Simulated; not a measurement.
# CdSn23O48 defect cell: single point and relaxing the atoms

Aim: for CdSn23O48 defect cell, 2 runs in a chain (single point and relaxing the atoms).

Method: DFT PBE, scalar-relativistic, plane waves, PAW.

**1. The starting structure**

It takes space group Cmmm (No. 65, orthorhombic). The conventional cell has a = 13.399 Å, b = 13.399 Å, c = 9.559 Å, α = 90.00°, β = 90.00°, γ = 90.00°. Cd (site symmetry mmm) has 6 O at 2.05 to 2.06 Å as nearest neighbours. Sn (site symmetry mm2) is surrounded by 6 O at 2.05 to 2.06 Å. Sn (site symmetry 2/m) has 6 O at 2.05 to 2.06 Å as nearest neighbours. Around Sn (site symmetry 2) lie 6 O at 2.05 to 2.06 Å. Sn (site symmetry mmm) is surrounded by 6 O at 2.05 to 2.06 Å. Sn (site symmetry m) has 6 O at 2.05 to 2.06 Å as nearest neighbours. Around Sn (site symmetry m2m) lie 6 O at 2.05 to 2.06 Å. Only part of the 22 independent sites is listed.

The input asks for a charge of -1 e on the cell.

Structure file:

```
CELL_PARAMETERS angstrom
9.47480 0.00000 0.00000
0.00000 9.47480 0.00000
0.00000 0.00000 9.55920
ATOMIC_POSITIONS crystal
Cd 0.00000 0.00000 0.00000
Sn 0.00000 0.00000 0.33333
Sn 0.00000 0.00000 0.66667
Sn 0.00000 0.50000 0.00000
Sn 0.00000 0.50000 0.33333
Sn 0.00000 0.50000 0.66667
Sn 0.50000 0.00000 0.00000
Sn 0.50000 0.00000 0.33333
Sn 0.50000 0.00000 0.66667
Sn 0.50000 0.50000 0.00000
Sn 0.50000 0.50000 0.33333
Sn 0.50000 0.50000 0.66667
Sn 0.25000 0.25000 0.16667
Sn 0.25000 0.25000 0.50000
Sn 0.25000 0.25000 0.83333
Sn 0.25000 0.75000 0.16667
Sn 0.25000 0.75000 0.50000
Sn 0.25000 0.75000 0.83333
Sn 0.75000 0.25000 0.16667
Sn 0.75000 0.25000 0.50000
Sn 0.75000 0.25000 0.83333
Sn 0.75000 0.75000 0.16667
Sn 0.75000 0.75000 0.50000
Sn 0.75000 0.75000 0.83333
O 0.15280 0.15280 0.00000
O 0.15280 0.15280 0.33333
O 0.15280 0.15280 0.66667
O 0.15280 0.65280 0.00000
O 0.15280 0.65280 0.33333
O 0.15280 0.65280 0.66667
O 0.65280 0.15280 0.00000
O 0.65280 0.15280 0.33333
O 0.65280 0.15280 0.66667
O 0.65280 0.65280 0.00000
O 0.65280 0.65280 0.33333
O 0.65280 0.65280 0.66667
O 0.09720 0.40280 0.16667
O 0.09720 0.40280 0.50000
O 0.09720 0.40280 0.83333
O 0.09720 0.90280 0.16667
O 0.09720 0.90280 0.50000
O 0.09720 0.90280 0.83333
O 0.59720 0.40280 0.16667
O 0.59720 0.40280 0.50000
O 0.59720 0.40280 0.83333
O 0.59720 0.90280 0.16667
O 0.59720 0.90280 0.50000
O 0.59720 0.90280 0.83333
O 0.34720 0.34720 0.00000
O 0.34720 0.34720 0.33333
O 0.34720 0.34720 0.66667
O 0.34720 0.84720 0.00000
O 0.34720 0.84720 0.33333
O 0.34720 0.84720 0.66667
O 0.84720 0.34720 0.00000
O 0.84720 0.34720 0.33333
O 0.84720 0.34720 0.66667
O 0.84720 0.84720 0.00000
O 0.84720 0.84720 0.33333
O 0.84720 0.84720 0.66667
O 0.40280 0.09720 0.16667
O 0.40280 0.09720 0.50000
O 0.40280 0.09720 0.83333
O 0.40280 0.59720 0.16667
O 0.40280 0.59720 0.50000
O 0.40280 0.59720 0.83333
O 0.90280 0.09720 0.16667
O 0.90280 0.09720 0.50000
O 0.90280 0.09720 0.83333
O 0.90280 0.59720 0.16667
O 0.90280 0.59720 0.50000
O 0.90280 0.59720 0.83333
```

**2. Single point: CdSn23O48 defect cell, charge -1**

input.yaml reads:

```yaml
crystal:
  lattice:
    - [9.4748, 0.0, 0.0]
    - [0.0, 9.4748, 0.0]
    - [0.0, 0.0, 9.5592]
  atoms:
    - { symbol: Cd, position: [0.0, 0.0, 0.0] }
    - { symbol: Sn, position: [0.0, 0.0, 0.3333333333] }
    - { symbol: Sn, position: [0.0, 0.0, 0.6666666667] }
    - { symbol: Sn, position: [0.0, 0.5, 0.0] }
    - { symbol: Sn, position: [0.0, 0.5, 0.3333333333] }
    - { symbol: Sn, position: [0.0, 0.5, 0.6666666667] }
    - { symbol: Sn, position: [0.5, 0.0, 0.0] }
    - { symbol: Sn, position: [0.5, 0.0, 0.3333333333] }
    - { symbol: Sn, position: [0.5, 0.0, 0.6666666667] }
    - { symbol: Sn, position: [0.5, 0.5, 0.0] }
    - { symbol: Sn, position: [0.5, 0.5, 0.3333333333] }
    - { symbol: Sn, position: [0.5, 0.5, 0.6666666667] }
    - { symbol: Sn, position: [0.25, 0.25, 0.1666666667] }
    - { symbol: Sn, position: [0.25, 0.25, 0.5] }
    - { symbol: Sn, position: [0.25, 0.25, 0.8333333333] }
    - { symbol: Sn, position: [0.25, 0.75, 0.1666666667] }
    - { symbol: Sn, position: [0.25, 0.75, 0.5] }
    - { symbol: Sn, position: [0.25, 0.75, 0.8333333333] }
    - { symbol: Sn, position: [0.75, 0.25, 0.1666666667] }
    - { symbol: Sn, position: [0.75, 0.25, 0.5] }
    - { symbol: Sn, position: [0.75, 0.25, 0.8333333333] }
    - { symbol: Sn, position: [0.75, 0.75, 0.1666666667] }
    - { symbol: Sn, position: [0.75, 0.75, 0.5] }
    - { symbol: Sn, position: [0.75, 0.75, 0.8333333333] }
    - { symbol: O, position: [0.1528, 0.1528, 0.0] }
    - { symbol: O, position: [0.1528, 0.1528, 0.3333333333] }
    - { symbol: O, position: [0.1528, 0.1528, 0.6666666667] }
    - { symbol: O, position: [0.1528, 0.6528, 0.0] }
    - { symbol: O, position: [0.1528, 0.6528, 0.3333333333] }
    - { symbol: O, position: [0.1528, 0.6528, 0.6666666667] }
    - { symbol: O, position: [0.6528, 0.1528, 0.0] }
    - { symbol: O, position: [0.6528, 0.1528, 0.3333333333] }
    - { symbol: O, position: [0.6528, 0.1528, 0.6666666667] }
    - { symbol: O, position: [0.6528, 0.6528, 0.0] }
    - { symbol: O, position: [0.6528, 0.6528, 0.3333333333] }
    - { symbol: O, position: [0.6528, 0.6528, 0.6666666667] }
    - { symbol: O, position: [0.0972, 0.4028, 0.1666666667] }
    - { symbol: O, position: [0.0972, 0.4028, 0.5] }
    - { symbol: O, position: [0.0972, 0.4028, 0.8333333333] }
    - { symbol: O, position: [0.0972, 0.9028, 0.1666666667] }
    - { symbol: O, position: [0.0972, 0.9028, 0.5] }
    - { symbol: O, position: [0.0972, 0.9028, 0.8333333333] }
    - { symbol: O, position: [0.5972, 0.4028, 0.1666666667] }
    - { symbol: O, position: [0.5972, 0.4028, 0.5] }
    - { symbol: O, position: [0.5972, 0.4028, 0.8333333333] }
    - { symbol: O, position: [0.5972, 0.9028, 0.1666666667] }
    - { symbol: O, position: [0.5972, 0.9028, 0.5] }
    - { symbol: O, position: [0.5972, 0.9028, 0.8333333333] }
    - { symbol: O, position: [0.3472, 0.3472, 0.0] }
    - { symbol: O, position: [0.3472, 0.3472, 0.3333333333] }
    - { symbol: O, position: [0.3472, 0.3472, 0.6666666667] }
    - { symbol: O, position: [0.3472, 0.8472, 0.0] }
    - { symbol: O, position: [0.3472, 0.8472, 0.3333333333] }
    - { symbol: O, position: [0.3472, 0.8472, 0.6666666667] }
    - { symbol: O, position: [0.8472, 0.3472, 0.0] }
    - { symbol: O, position: [0.8472, 0.3472, 0.3333333333] }
    - { symbol: O, position: [0.8472, 0.3472, 0.6666666667] }
    - { symbol: O, position: [0.8472, 0.8472, 0.0] }
    - { symbol: O, position: [0.8472, 0.8472, 0.3333333333] }
    - { symbol: O, position: [0.8472, 0.8472, 0.6666666667] }
    - { symbol: O, position: [0.4028, 0.0972, 0.1666666667] }
    - { symbol: O, position: [0.4028, 0.0972, 0.5] }
    - { symbol: O, position: [0.4028, 0.0972, 0.8333333333] }
    - { symbol: O, position: [0.4028, 0.5972, 0.1666666667] }
    - { symbol: O, position: [0.4028, 0.5972, 0.5] }
    - { symbol: O, position: [0.4028, 0.5972, 0.8333333333] }
    - { symbol: O, position: [0.9028, 0.0972, 0.1666666667] }
    - { symbol: O, position: [0.9028, 0.0972, 0.5] }
    - { symbol: O, position: [0.9028, 0.0972, 0.8333333333] }
    - { symbol: O, position: [0.9028, 0.5972, 0.1666666667] }
    - { symbol: O, position: [0.9028, 0.5972, 0.5] }
    - { symbol: O, position: [0.9028, 0.5972, 0.8333333333] }
total_charge: -1
scf:
  occupations: { method: gaussian, width: 0.02 }
output:
  efg: { quadrupole_moments_barn: { Cd: 0.83 } }
  populations: true
hamiltonian:
  xc: pbe
kpoints:
  mp_grid: { grid: [2, 2, 2] }
magnetization:
  spin_polarized: true
  initial_magnetization: 1
```

The run is started by

```
$ dft run input.yaml --threads 8 --pin off --max-ram 16384MiB --backend cpu --events-out ev --progress --plain --runs-dir out
```

The program printed (excerpt; [...] marks lines left out):

```text
Warning: RAYON_NUM_THREADS=8 ignored (pool sized by the plan → 8); use --threads N
Cd, Sn: output.efg is read without spin–orbit coupling, which moves field gradients at and beside such atoms by some per cent and up to a factor of two; PAW files take it under magnetization.noncollinear and magnetization.spin_orbit
[...]
Pseudopotentials: kind: paw
Pseudopotential: Cd, paw, valence charge 20, recommended cutoff 420 eV (normal), Cd.paw
Pseudopotential: Sn, paw, valence charge 14, recommended cutoff 420 eV (normal), Sn.paw
Pseudopotential: O, paw, valence charge 6, recommended cutoff 420 eV (normal), O.paw
Functional definition: PBE
[...]
Crystal: 72 atoms, lattice volume = 858.147 Å³
Basis set: ecut = 420 eV, 16839 PW (Γ)
Bands: 388, of which v1, the nominal top of the filled ones, is band 316 counted from 1 (315 counted from 0)
Symmetry: 8 space group operations
Space group: Cmmm (ITA 65), of the structure as read, at distance tolerance 9.5e-5 Å
Magnetic group: BNS 65.481 (UNI 579), of the structure as read, at distance tolerance 9.5e-5 Å
k-points: 6 of 8
[...]
Starting moments: Σ|m| = 1 μB on 72 of 72 sites
[...]
SCF iter   1: F=—  HF=-174043.275992 eV  |F-HF|=—  |Δ(HF+E_count)|=         —  Δρ=4.47e-2 (↑4.47e-2 ↓4.43e-2)  dr2=6.34e1  dr2_m=4.00e-2  M=1.000 μB ∫|m|=1.036 μB  β_m=1.00  ethr=3.10e-3  ⟨swp⟩=5.2  Hψ=17368  notcnv=0  defer=252
[...]
    25      O      6.8150     0.0008
    26      O      6.8150     0.0008
    27      O      6.8140     0.0002
    28      O      6.8143     0.0065
    29      O      6.8143     0.0065
    30      O      6.8140     0.0002
    31      O      6.8143     0.0065
    32      O      6.8143     0.0065
    33      O      6.8150     0.0103
    34      O      6.8160     0.0004
    35      O      6.8160     0.0004
    36      O      6.8138     0.0011
    37      O      6.8156     0.0006
    38      O      6.8138     0.0011
    39      O      6.8592     0.1343
    40      O      6.8158     0.0090
    41      O      6.8592     0.1343
    42      O      6.8152     0.0021
    43      O      6.8154     0.0001
    44      O      6.8152     0.0021
    45      O      6.8138     0.0011
    46      O      6.8156     0.0006
    47      O      6.8138     0.0011
    48      O      6.8150     0.0103
    49      O      6.8160     0.0004
    50      O      6.8160     0.0004
    51      O      6.8140     0.0002
    52      O      6.8143     0.0065
    53      O      6.8143     0.0065
    54      O      6.8140     0.0002
    55      O      6.8143     0.0065
    56      O      6.8143     0.0065
    57      O      6.8690     0.0892
    58      O      6.8150     0.0008
    59      O      6.8150     0.0008
    60      O      6.8138     0.0011
    61      O      6.8156     0.0006
    62      O      6.8138     0.0011
    63      O      6.8152     0.0021
    64      O      6.8154     0.0001
    65      O      6.8152     0.0021
    66      O      6.8592     0.1343
    67      O      6.8158     0.0090
    68      O      6.8592     0.1343
    69      O      6.8138     0.0011
    70      O      6.8156     0.0006
    71      O      6.8138     0.0011
  spilling = 0.005166 (of n_electrons = 631.000000)
```

It took 72 s on 8 threads of Intel Xeon 6975P-C (Granite Rapids), shared host; peak memory 10 GiB.

**3. Relaxing the atoms**


input.yaml, as its differences from that of step 2:

```diff
@@ -82,2 +82,4 @@
 output:
+  forces: true
+  stress: false
   efg: { quadrupole_moments_barn: { Cd: 0.83 } }
@@ -91 +93,4 @@
   initial_magnetization: 1
+relax:
+  f_tol: 0.02
+  max_steps: 40
```

The run is started by

```
$ dft run input.yaml --threads 8 --pin off --max-ram 16384MiB --backend cpu --events-out ev --progress --plain --runs-dir out
```

The program printed:

```text
Warning: RAYON_NUM_THREADS=8 ignored (pool sized by the plan → 8); use --threads N
Cd, Sn: output.efg is read without spin–orbit coupling, which moves field gradients at and beside such atoms by some per cent and up to a factor of two; PAW files take it under magnetization.noncollinear and magnetization.spin_orbit
Engine: dft, x86_64-unknown-linux-gnu
[... 5 set-up lines as earlier in the session ...]
  parameter kappa = 0.804
  parameter beta = 0.06672455060314922
  exchange = pbe_x(kappa = kappa, mu = beta*pi^2/3)
  correlation = pbe_c(beta = beta)
Crystal: 72 atoms, lattice volume = 858.147 Å³
Basis set: ecut = 420 eV, 16839 PW (Γ), exchange–correlation on 128×128×128 points (8 copies of the dense FFT grid, shifted against one another)
Bands: 388, of which v1, the nominal top of the filled ones, is band 316 counted from 1 (315 counted from 0)
[... 2 set-up lines as earlier in the session ...]
Magnetic group: BNS 65.481 (UNI 579), of the structure as read, at distance tolerance 9.5e-5 Å
k-points: 6 of 8
Non-local potential: Cd, projectors of the file, l = 0: 3, l = 1: 2, l = 2: 2, l = 3: 1
Non-local potential: Sn, projectors of the file, l = 0: 2, l = 1: 2, l = 2: 2, l = 3: 2
Non-local potential: O, projectors of the file, l = 0: 2, l = 1: 2, l = 2: 1
PAW form: soft (Blöchl's): semilocal exchange-correlation on the pseudo side does not see the compensation charge
PAW one-centre angular grid: Cd, 590 points (default); XC on 64 Gauss nodes
PAW one-centre angular grid: Sn, 590 points (default); XC on 64 Gauss nodes
PAW one-centre angular grid: O, 110 points (default); XC on 64 Gauss nodes
Initial density: superposition of atomic densities (chi_scale 0.1, normalization cell, long waves kept (reshape's long-wave potential 0.29 eV rms))
Starting moments: Σ|m| = 1 μB on 72 of 72 sites
Initial wavefunctions: pseudopotential atomic-orbital guess
Functional: x = pbe(κ = 0.804, μ = 0.2195149727645171), c = pbe(β = 0.06672455060314922)
SCF iter   1: F=—  HF=-174043.274440 eV  |F-HF|=—  |Δ(HF+E_count)|=         —  Δρ=4.47e-2 (↑4.47e-2 ↓4.43e-2)  dr2=6.34e1  dr2_m=4.00e-2  M=1.000 μB ∫|m|=1.036 μB  β_m=1.00  ethr=3.10e-3  ⟨swp⟩=5.2  Hψ=17368  notcnv=0  defer=252
preconditioner: auto → Kerker (q_TF=auto, 2.592 Å⁻¹)  [metal: Δε(μ)=0.019 eV  Ē_g=19.943 eV  σ=0.020 eV  W_gap=0.50  n_scr=250 (ndim 8)  ℏωp=31.6 eV  f_vac=0.000  D(μ)=9.18/eV (n_scr^D=32)]
spin=Collinear: Kerker preconditioning applied to the charge; magnetization (m = ρ↑ − ρ↓) channel mixes plain (no charge-response kernel on spin).
SCF iter   2: F=—  HF=-174034.740364 eV  |F-HF|=—  |Δ(HF+E_count)|=         —  Δρ=3.03e-2 (↑2.99e-2 ↓3.03e-2)  dr2=3.13e1  dr2_m=8.59e-3  M=0.551 μB ∫|m|=0.664 μB  β_m=0.30  ethr=3.10e-3  ⟨swp⟩=2.0  Hψ=9214  notcnv=0  defer=792
Mixer restart at iter 2: flushing history
SCF iter   3: F=—  HF=-174031.442611 eV  |F-HF|=—  |Δ(HF+E_count)|=    3.30e0  Δρ=2.23e-2 (↑2.16e-2 ↓2.23e-2)  dr2=1.58e1  dr2_m=2.83e-2  M=0.309 μB ∫|m|=0.452 μB  β_m=0.30  ethr=3.10e-3  ⟨swp⟩=2.0  Hψ=5703  notcnv=0  defer=792
SCF iter   4: F=—  HF=-174028.749465 eV  |F-HF|=—  |Δ(HF+E_count)|=    2.69e0  Δρ=1.01e-2 (↑1.00e-2 ↓1.01e-2)  dr2=3.57e0  dr2_m=1.91e-2  M=0.106 μB ∫|m|=0.251 μB  β_m=0.30  ethr=2.50e-3  ⟨swp⟩=2.0  Hψ=7230  notcnv=0  defer=802
SCF iter   5: F=—  HF=-174028.558581 eV  |F-HF|=—  |Δ(HF+E_count)|=   1.91e-1  Δρ=6.88e-3 (↑6.88e-3 ↓6.45e-3)  dr2=1.91e0  dr2_m=9.58e-3  M=0.082 μB ∫|m|=0.199 μB  β_m=0.30  ethr=5.67e-4  ⟨swp⟩=2.0  Hψ=4304  notcnv=0  defer=802
[... 326 lines left out ...]
    - { symbol: O, position: [0.3475843137968503, 0.3475843137968503, 0.33336348829762696] }
    - { symbol: O, position: [0.3475843137968503, 0.3475843137968503, 0.666636511702373] }
    - { symbol: O, position: [0.3482585940576113, 0.8464178240996267, -1.0002992747072848e-20] }
    - { symbol: O, position: [0.35113734314259315, 0.8442974648409649, 0.3345732849873871] }
    - { symbol: O, position: [0.35113734314259315, 0.8442974648409649, 0.6654267150126129] }
    - { symbol: O, position: [0.8464178240996267, 0.3482585940576113, -1.0002992747072848e-20] }
    - { symbol: O, position: [0.8442974648409649, 0.35113734314259315, 0.3345732849873871] }
    - { symbol: O, position: [0.8442974648409649, 0.35113734314259315, 0.6654267150126129] }
    - { symbol: O, position: [0.8415278408938537, 0.8415278408938537, -1.0002992747072848e-20] }
    - { symbol: O, position: [0.8463541729810609, 0.8463541729810609, 0.33411896618004255] }
    - { symbol: O, position: [0.8463541729810609, 0.8463541729810609, 0.6658810338199574] }
    - { symbol: O, position: [0.40352759014489303, 0.09746740081541533, 0.1671994149044467] }
    - { symbol: O, position: [0.4013448558581589, 0.09602559024018793, 0.5] }
    - { symbol: O, position: [0.40352759014489303, 0.09746740081541533, 0.8328005850955534] }
    - { symbol: O, position: [0.40267153695552554, 0.5973284630444745, 0.16697243384829125] }
    - { symbol: O, position: [0.40309121609525866, 0.5969087839047411, 0.5] }
    - { symbol: O, position: [0.40267153695552554, 0.5973284630444745, 0.8330275661517089] }
    - { symbol: O, position: [0.8991171729467919, 0.10088282705320815, 0.17739695408922862] }
    - { symbol: O, position: [0.9024322111111417, 0.09756778888885838, 0.5] }
    - { symbol: O, position: [0.8991171729467919, 0.10088282705320815, 0.8226030459107714] }
    - { symbol: O, position: [0.9025325991845848, 0.596472409855107, 0.1671994149044467] }
    - { symbol: O, position: [0.9039744097598121, 0.5986551441418411, 0.5] }
    - { symbol: O, position: [0.9025325991845848, 0.596472409855107, 0.8328005850955534] }
--- Löwdin populations: 72 sites ---
  site symbol       q [e]    m [muB]
     0     Cd     18.3432     0.1263
     1     Sn     12.2693    -0.0052
     2     Sn     12.2693    -0.0052
     3     Sn     12.2584    -0.0002
     4     Sn     12.2569    -0.0003
     5     Sn     12.2569    -0.0003
     6     Sn     12.2584    -0.0002
     7     Sn     12.2569    -0.0003
     8     Sn     12.2569    -0.0003
     9     Sn     12.2575    -0.0002
    10     Sn     12.2570    -0.0003
    11     Sn     12.2570    -0.0003
    12     Sn     12.2600    -0.0016
    13     Sn     12.2581    -0.0004
    14     Sn     12.2600    -0.0016
    15     Sn     12.2619    -0.0022
    16     Sn     12.2563    -0.0009
    17     Sn     12.2619    -0.0022
    18     Sn     12.2619    -0.0022
    19     Sn     12.2563    -0.0009
    20     Sn     12.2619    -0.0022
    21     Sn     12.2600    -0.0016
    22     Sn     12.2581    -0.0004
    23     Sn     12.2600    -0.0016
    24      O      6.8670     0.1005
    25      O      6.8179     0.0014
    26      O      6.8179     0.0014
    27      O      6.8155    -0.0006
    28      O      6.8143     0.0095
    29      O      6.8143     0.0095
    30      O      6.8155    -0.0006
    31      O      6.8143     0.0095
    32      O      6.8143     0.0095
    33      O      6.8131     0.0204
    34      O      6.8148     0.0012
    35      O      6.8148     0.0012
    36      O      6.8150     0.0011
    37      O      6.8163     0.0013
    38      O      6.8150     0.0011
    39      O      6.8583     0.1306
    40      O      6.8160     0.0132
    41      O      6.8583     0.1306
    42      O      6.8151     0.0051
    43      O      6.8165     0.0002
    44      O      6.8151     0.0051
    45      O      6.8150     0.0011
    46      O      6.8163     0.0013
    47      O      6.8150     0.0011
    48      O      6.8131     0.0204
    49      O      6.8148     0.0012
    50      O      6.8148     0.0012
    51      O      6.8155    -0.0006
    52      O      6.8143     0.0095
    53      O      6.8143     0.0095
    54      O      6.8155    -0.0006
    55      O      6.8143     0.0095
    56      O      6.8143     0.0095
    57      O      6.8670     0.1005
    58      O      6.8179     0.0014
    59      O      6.8179     0.0014
    60      O      6.8150     0.0011
    61      O      6.8163     0.0013
    62      O      6.8150     0.0011
    63      O      6.8151     0.0051
    64      O      6.8165     0.0002
    65      O      6.8151     0.0051
    66      O      6.8583     0.1306
    67      O      6.8160     0.0132
    68      O      6.8583     0.1306
    69      O      6.8150     0.0011
    70      O      6.8163     0.0013
    71      O      6.8150     0.0011
  spilling = 0.005188 (of n_electrons = 631.000000)
```

Run time: 3 min. Hardware: 8 threads of Intel Xeon 6975P-C (Granite Rapids), shared host; peak memory 12 GiB.

Step by step:

```csv
step,energy from step 1 (eV/cell),largest force component (eV/Å)
1,0.0000,1.6368
2,-0.6338,0.3897
3,-0.6747,0.0876
4,-0.6783,0.0306
5,-0.6789,0.0092
```

Step 1 is the start.

**4. Results**

| step | energy above the lowest (eV) | gap on the mesh (eV) | moment (μB/cell) | largest site moment (μB) | time |
| --- | --- | --- | --- | --- | --- |
| 2 | 0.679 | 0.00 | 1.00 | 0.22 | 72 s |
| 3 | 0.000 | 0.00 | 1.00 | 0.16 | 3 min |

**Reading.** The values hold for the settings typed; their convergence was not tested in this session.
